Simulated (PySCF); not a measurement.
# CH6ClFOSi2: NMR shifts at several levels of theory, part 2 of 2

PySCF 2.14.0. Atoms count from 0. Earlier steps stand in the parts before.

## Step 8: Shielding tensors: PBE0/aug-cc-pVDZ

The job: settings as JSON, then the geometry in Å.

```
{"job": {"kind": "nmr", "xc": "PBE0", "basis": "aug-cc-pVDZ", "pop": true}, "charge": 0, "multiplicity": 1}
F      2.294617     1.442627    -0.769898
Si     1.771371     0.248521     0.192611
C      2.813608    -1.263832    -0.190966
Cl     2.146100    -2.632585     0.758524
O      0.206846    -0.061233    -0.161884
Si    -0.939600    -1.232606    -0.463158
H      1.919782     0.702193     1.593423
H      2.763212    -1.531542    -1.257098
H      3.871133    -1.141248     0.083327
H     -0.436088    -2.194267    -1.487234
H     -1.271687    -1.959622     0.794261
H     -2.153856    -0.545503    -0.984146
```

Level: GIAO PBE0/aug-cc-pVDZ NMR shielding, non-relativistic, gas phase.

What it wrote:

```text
coarse grid: 11856 points
cycle   1  E = -1255.3639747268  dE =  4.675e-01  |g| = 8.301e-01  |ddm| = 7.727e+00
cycle   2  E = -1255.1317074095  dE =  2.323e-01  |g| = 1.386e+00  |ddm| = 3.163e+00
cycle   3  E = -1255.4885617610  dE = -3.569e-01  |g| = 9.858e-02  |ddm| = 1.964e+00
cycle   4  E = -1255.4903715072  dE = -1.810e-03  |g| = 5.424e-02  |ddm| = 3.076e-01
cycle   5  E = -1255.4908664986  dE = -4.950e-04  |g| = 1.402e-02  |ddm| = 8.352e-02
cycle   6  E = -1255.4909055397  dE = -3.904e-05  |g| = 1.929e-03  |ddm| = 2.836e-02
cycle   7  E = -1255.4909064447  dE = -9.050e-07  |g| = 5.404e-04  |ddm| = 4.625e-03
final grid: 101856 points
cycle   8  E = -1255.5095985806  dE = -8.556e-06  |g| = 6.837e-03  |ddm| = 7.925e-02
cycle   9  E = -1255.5095851332  dE =  1.345e-05  |g| = 1.053e-02  |ddm| = 2.768e-02
cycle  10  E = -1255.5096088727  dE = -2.374e-05  |g| = 8.425e-04  |ddm| = 1.633e-02
cycle  11  E = -1255.5096090319  dE = -1.591e-07  |g| = 1.522e-04  |ddm| = 1.722e-03
cycle  12  E = -1255.5096090371  dE = -5.187e-09  |g| = 5.831e-05  |ddm| = 3.078e-04
cycle  13  E = -1255.5096090378  dE = -7.794e-10  |g| = 1.452e-05  |ddm| = 1.206e-04
converged SCF energy = -1255.5096090378

GIAO shielding tensors (ppm)
atom      isotropic    diamagn.    paramagn.     s11        s22        s33       span
  0 F      342.995     477.811    -134.817    290.787    361.738    376.459     85.671
  1 Si     433.129     874.892    -441.763    420.116    438.223    441.047     20.931
  2 C      163.583     215.405     -51.823    144.847    150.086    195.816     50.969
  3 Cl     966.938    1142.359    -175.421    866.133    947.540   1087.140    221.007
  4 O      302.463     397.094     -94.631    271.331    292.139    343.919     72.588
  5 Si     444.264     886.735    -442.471    401.993    413.907    516.890    114.896
  6 H       26.175      23.767       2.407     22.981     23.424     32.119      9.138
  7 H       28.283      27.490       0.794     23.850     26.733     34.267     10.417
  8 H       28.436      33.025      -4.588     22.522     27.426     35.361     12.840
  9 H       26.025      27.039      -1.014     22.368     25.247     30.460      8.092
 10 H       26.034      27.457      -1.423     22.657     24.862     30.584      7.927
 11 H       26.159      28.712      -2.553     22.560     24.333     31.584      9.024
```

Run time: 25 s. Hardware: 1 thread of Arm Neoverse V1, shared host; peak memory 0.96 GiB.

This run: δ C2 31.5, F0 -148.8, Si1 -16.4, Si5 -27.5, H9 5.32, H6 5.22 ppm (means over like atoms).

## Step 9: Shielding tensors: PBE0/IGLO-III

Settings changed since step 8:

```diff
@@ -1,2 +1,2 @@
-{"job": {"kind": "nmr", "xc": "PBE0", "basis": "aug-cc-pVDZ", "pop": true}, "charge": 0, "multiplicity": 1}
+{"job": {"kind": "nmr", "xc": "PBE0", "basis": "IGLO-III", "pop": true}, "charge": 0, "multiplicity": 1}
 F      2.294617     1.442627    -0.769898
```

Level: GIAO PBE0/IGLO-III NMR shielding, non-relativistic, gas phase.

What it wrote:

```text
coarse grid: 11856 points
cycle   1  E = -1255.4728911402  dE =  3.231e-01  |g| = 9.280e-01  |ddm| = 2.613e+00
cycle   2  E = -1255.2227749476  dE =  2.501e-01  |g| = 1.509e+00  |ddm| = 1.050e+00
cycle   3  E = -1255.6061638623  dE = -3.834e-01  |g| = 1.171e-01  |ddm| = 7.027e-01
cycle   4  E = -1255.6082111811  dE = -2.047e-03  |g| = 6.593e-02  |ddm| = 1.171e-01
cycle   5  E = -1255.6088681642  dE = -6.570e-04  |g| = 1.731e-02  |ddm| = 3.316e-02
cycle   6  E = -1255.6089113523  dE = -4.319e-05  |g| = 3.305e-03  |ddm| = 1.203e-02
cycle   7  E = -1255.6089129712  dE = -1.619e-06  |g| = 8.318e-04  |ddm| = 3.293e-03
final grid: 101856 points
cycle   8  E = -1255.6295129565  dE = -7.962e-05  |g| = 7.878e-03  |ddm| = 3.047e-02
cycle   9  E = -1255.6294995984  dE =  1.336e-05  |g| = 1.121e-02  |ddm| = 1.004e-02
cycle  10  E = -1255.6295235178  dE = -2.392e-05  |g| = 1.384e-03  |ddm| = 5.673e-03
cycle  11  E = -1255.6295238052  dE = -2.874e-07  |g| = 3.203e-04  |ddm| = 1.112e-03
cycle  12  E = -1255.6295238235  dE = -1.827e-08  |g| = 1.464e-04  |ddm| = 2.766e-04
cycle  13  E = -1255.6295238279  dE = -4.395e-09  |g| = 2.360e-05  |ddm| = 1.077e-04
cycle  14  E = -1255.6295238280  dE = -1.219e-10  |g| = 4.734e-06  |ddm| = 2.546e-05
converged SCF energy = -1255.6295238280

GIAO shielding tensors (ppm)
atom      isotropic    diamagn.    paramagn.     s11        s22        s33       span
  0 F      322.761     472.415    -149.654    262.500    334.600    371.183    108.684
  1 Si     380.319     891.495    -511.176    361.259    388.418    391.279     30.020
  2 C      152.437     249.057     -96.620    135.019    138.477    183.815     48.796
  3 Cl     950.600    1146.743    -196.143    835.423    925.596   1090.781    255.357
  4 O      282.186     389.927    -107.742    252.430    273.436    320.691     68.260
  5 Si     386.810     890.628    -503.818    347.069    358.731    454.629    107.561
  6 H       26.287      29.919      -3.633     23.276     23.751     31.834      8.558
  7 H       28.418      28.421      -0.003     23.866     26.918     34.469     10.603
  8 H       28.510      26.347       2.163     22.578     27.505     35.447     12.868
  9 H       26.012      29.631      -3.619     22.587     25.213     30.236      7.649
 10 H       26.034      29.499      -3.466     22.854     24.897     30.350      7.496
 11 H       26.179      29.686      -3.507     22.927     24.316     31.293      8.366
```

It took 40 s on 1 thread of Arm Neoverse V1, shared host; peak memory 1.2 GiB.

This run: δ C2 31.3, F0 -148.1, Si1 -35.0, Si5 -41.5, H9 5.30, H6 5.09 ppm (means over like atoms).

## Step 10: Shielding tensors: PBE0/pcSseg-0

Settings changed since step 9:

```diff
@@ -1,2 +1,2 @@
-{"job": {"kind": "nmr", "xc": "PBE0", "basis": "IGLO-III", "pop": true}, "charge": 0, "multiplicity": 1}
+{"job": {"kind": "nmr", "xc": "PBE0", "basis": "pcSseg-0", "pop": true}, "charge": 0, "multiplicity": 1}
 F      2.294617     1.442627    -0.769898
```

Method: GIAO PBE0/pcSseg-0 NMR shielding, non-relativistic, gas phase.

What it wrote:

```text
coarse grid: 11856 points
cycle   1  E = -1253.5566305610  dE =  3.786e-01  |g| = 8.489e-01  |ddm| = 3.501e+00
cycle   2  E = -1253.3760323443  dE =  1.806e-01  |g| = 1.317e+00  |ddm| = 2.448e+00
cycle   3  E = -1253.6863454489  dE = -3.103e-01  |g| = 1.076e-01  |ddm| = 1.576e+00
cycle   4  E = -1253.6885757426  dE = -2.230e-03  |g| = 5.317e-02  |ddm| = 1.858e-01
cycle   5  E = -1253.6889989402  dE = -4.232e-04  |g| = 1.218e-02  |ddm| = 5.618e-02
cycle   6  E = -1253.6890287739  dE = -2.983e-05  |g| = 1.255e-03  |ddm| = 1.566e-02
cycle   7  E = -1253.6890291276  dE = -3.536e-07  |g| = 3.955e-04  |ddm| = 2.150e-03
final grid: 101856 points
cycle   8  E = -1253.7618323535  dE = -1.021e-05  |g| = 5.385e-03  |ddm| = 1.440e-02
cycle   9  E = -1253.7618270965  dE =  5.257e-06  |g| = 7.590e-03  |ddm| = 1.188e-02
cycle  10  E = -1253.7618376652  dE = -1.057e-05  |g| = 6.281e-04  |ddm| = 7.321e-03
cycle  11  E = -1253.7618377403  dE = -7.514e-08  |g| = 1.033e-04  |ddm| = 6.974e-04
cycle  12  E = -1253.7618377424  dE = -2.114e-09  |g| = 4.212e-05  |ddm| = 1.833e-04
cycle  13  E = -1253.7618377428  dE = -3.802e-10  |g| = 4.136e-06  |ddm| = 5.599e-05
converged SCF energy = -1253.7618377428

GIAO shielding tensors (ppm)
atom      isotropic    diamagn.    paramagn.     s11        s22        s33       span
  0 F      355.343     472.922    -117.579    293.979    371.054    400.996    107.018
  1 Si     375.357     872.448    -497.091    361.487    380.562    384.023     22.536
  2 C      164.594     269.530    -104.936    143.616    150.587    199.580     55.964
  3 Cl     990.654    1145.314    -154.659    905.624    968.319   1098.020    192.396
  4 O      345.016     405.212     -60.197    250.995    359.914    424.138    173.143
  5 Si     410.055     875.740    -465.685    357.002    366.990    506.174    149.172
  6 H       27.200      27.627      -0.427     23.271     23.782     34.548     11.277
  7 H       30.397      32.081      -1.685     25.687     28.535     36.968     11.281
  8 H       30.538      32.944      -2.407     24.219     29.227     38.168     13.949
  9 H       27.339      28.018      -0.679     23.169     26.415     32.434      9.264
 10 H       27.272      27.586      -0.314     23.350     25.838     32.629      9.278
 11 H       27.191      28.137      -0.945     22.651     25.400     33.522     10.871
```

It took 6.6 s on 1 thread of Arm Neoverse V1, shared host; peak memory 0.48 GiB.

This run: δ C2 28.9, F0 -177.0, Si1 -26.8, Si5 -61.5, H6 5.63, H9 5.56 ppm (means over like atoms).

## Step 11: Nuclear shieldings: PBE0/pcSseg-2

Settings changed since step 10:

```diff
@@ -1,2 +1,2 @@
-{"job": {"kind": "nmr", "xc": "PBE0", "basis": "pcSseg-0", "pop": true}, "charge": 0, "multiplicity": 1}
+{"job": {"kind": "nmr", "xc": "PBE0", "basis": "pcSseg-2", "pop": true}, "charge": 0, "multiplicity": 1}
 F      2.294617     1.442627    -0.769898
```

With the program's defaults for keys left out, this is: GIAO PBE0/pcSseg-2 NMR shielding, non-relativistic, gas phase.

What it wrote:

```text
coarse grid: 11856 points
cycle   1  E = -1255.5093607716  dE =  3.851e-01  |g| = 9.082e-01  |ddm| = 2.553e+00
cycle   2  E = -1255.2653447625  dE =  2.440e-01  |g| = 1.483e+00  |ddm| = 1.144e+00
cycle   3  E = -1255.6432028048  dE = -3.779e-01  |g| = 1.065e-01  |ddm| = 7.903e-01
cycle   4  E = -1255.6450291605  dE = -1.826e-03  |g| = 5.862e-02  |ddm| = 1.018e-01
cycle   5  E = -1255.6455525262  dE = -5.234e-04  |g| = 1.621e-02  |ddm| = 3.097e-02
cycle   6  E = -1255.6455922860  dE = -3.976e-05  |g| = 2.913e-03  |ddm| = 1.024e-02
cycle   7  E = -1255.6455935836  dE = -1.298e-06  |g| = 7.861e-04  |ddm| = 2.208e-03
final grid: 101856 points
cycle   8  E = -1255.6530793578  dE = -6.021e-05  |g| = 7.880e-03  |ddm| = 2.404e-02
cycle   9  E = -1255.6530677376  dE =  1.162e-05  |g| = 1.064e-02  |ddm| = 9.267e-03
cycle  10  E = -1255.6530894747  dE = -2.174e-05  |g| = 1.537e-03  |ddm| = 5.877e-03
cycle  11  E = -1255.6530898328  dE = -3.581e-07  |g| = 3.293e-04  |ddm| = 9.627e-04
cycle  12  E = -1255.6530898549  dE = -2.213e-08  |g| = 1.024e-04  |ddm| = 2.605e-04
cycle  13  E = -1255.6530898569  dE = -2.033e-09  |g| = 2.784e-05  |ddm| = 9.269e-05
cycle  14  E = -1255.6530898571  dE = -1.810e-10  |g| = 5.255e-06  |ddm| = 2.491e-05
converged SCF energy = -1255.6530898571

GIAO shielding tensors (ppm)
atom      isotropic    diamagn.    paramagn.     s11        s22        s33       span
  0 F      322.733     467.542    -144.809    261.481    334.414    372.303    110.822
  1 Si     374.059     876.118    -502.059    357.025    381.372    383.782     26.757
  2 C      152.834     246.237     -93.404    135.609    138.571    184.321     48.712
  3 Cl     946.042    1146.418    -200.376    833.522    921.374   1083.231    249.709
  4 O      283.314     397.095    -113.782    254.312    274.074    321.554     67.242
  5 Si     380.600     877.112    -496.512    339.872    351.827    450.102    110.230
  6 H       26.292      28.972      -2.681     23.275     23.785     31.816      8.542
  7 H       28.338      29.150      -0.813     23.819     26.704     34.490     10.671
  8 H       28.433      26.299       2.134     22.472     27.291     35.536     13.065
  9 H       26.074      28.887      -2.813     22.667     25.214     30.343      7.676
 10 H       26.055      28.810      -2.754     22.860     24.858     30.449      7.589
 11 H       26.157      28.853      -2.696     22.928     24.218     31.324      8.397
```

Wall time 52 s (1 thread of Arm Neoverse V1, shared host); peak memory 1.4 GiB.

This run: δ C2 31.3, F0 -146.9, Si1 -32.8, Si5 -39.3, H9 5.15, H6 4.95 ppm (means over like atoms).

## Step 12: Run by run: NMR shifts

Shifts (ppm) of some atoms, chosen among heavy atoms and hydrogens apart, with basis size and wall time:

```
               run    H6    H7      F0    Si5    Si1  Cl3    O4  functions   time
       PBE0/6-31G*  5.17  2.54  -131.2   -7.9  -13.7  -38  28.8        108   11 s
PBE0/6-311+G(2d,p)  5.14  2.96  -151.7  -37.4  -29.5    2  40.7        222   27 s
     PBE0/def2-SVP  4.71  2.61  -117.7  -41.7  -36.6  -20  42.6        126   11 s
    PBE0/def2-TZVP  5.14  2.85  -140.9  -40.1  -33.6   -9  50.7        240   32 s
      PBE0/cc-pVDZ  4.76  2.73  -134.6  -31.5  -25.6  -13  39.3        126   12 s
      PBE0/cc-pVTZ  4.96  2.90  -142.6  -32.3  -23.4   -8  43.6        276   39 s
  PBE0/aug-cc-pVDZ  5.22  3.11  -148.8  -27.5  -16.4    1  33.4        204   25 s
     PBE0/IGLO-III  5.09  2.96  -148.1  -41.5  -35.0   -6  45.0        297   40 s
     PBE0/pcSseg-0  5.63  2.44  -177.0  -61.5  -26.8  -38  -7.2         78  6.6 s
     PBE0/pcSseg-2  4.95  2.91  -146.9  -39.3  -32.8   -5  44.8        321   52 s
```

## Step 13: Summary of results

This closing draws on all 2 parts.

```
                                                            quantity                       value
                                13C shifts against TMS (PBE0/6-31G*)                    27.9 ppm
1H shifts against TMS (PBE0/6-31G*, means over atoms taken as alike)  5.36, 5.17, 2.54, 2.42 ppm
                              19F shifts against CFCl3 (PBE0/6-31G*)                  -131.2 ppm
                               29Si shifts against TMS (PBE0/6-31G*)             -7.9, -13.7 ppm
                               35Cl shifts against HCl (PBE0/6-31G*)                     -38 ppm
                                17O shifts against H2O (PBE0/6-31G*)                    28.8 ppm
                                            range of the shift of F0        -177.0 to -117.7 ppm
```

In words: Single values in the summary come from the first sound run of each kind (PBE0/6-31G*), which need not be the best level. At PBE0/6-31G*: The largest span, 225 ppm, is at Cl3, where the paramagnetic term is -178 ppm. In ppm, F0 moves most: its shift spreads over 59.3 ppm, from -177.0 (PBE0/pcSseg-0) to -117.7 (PBE0/def2-SVP). Part of that comes from the computed reference.
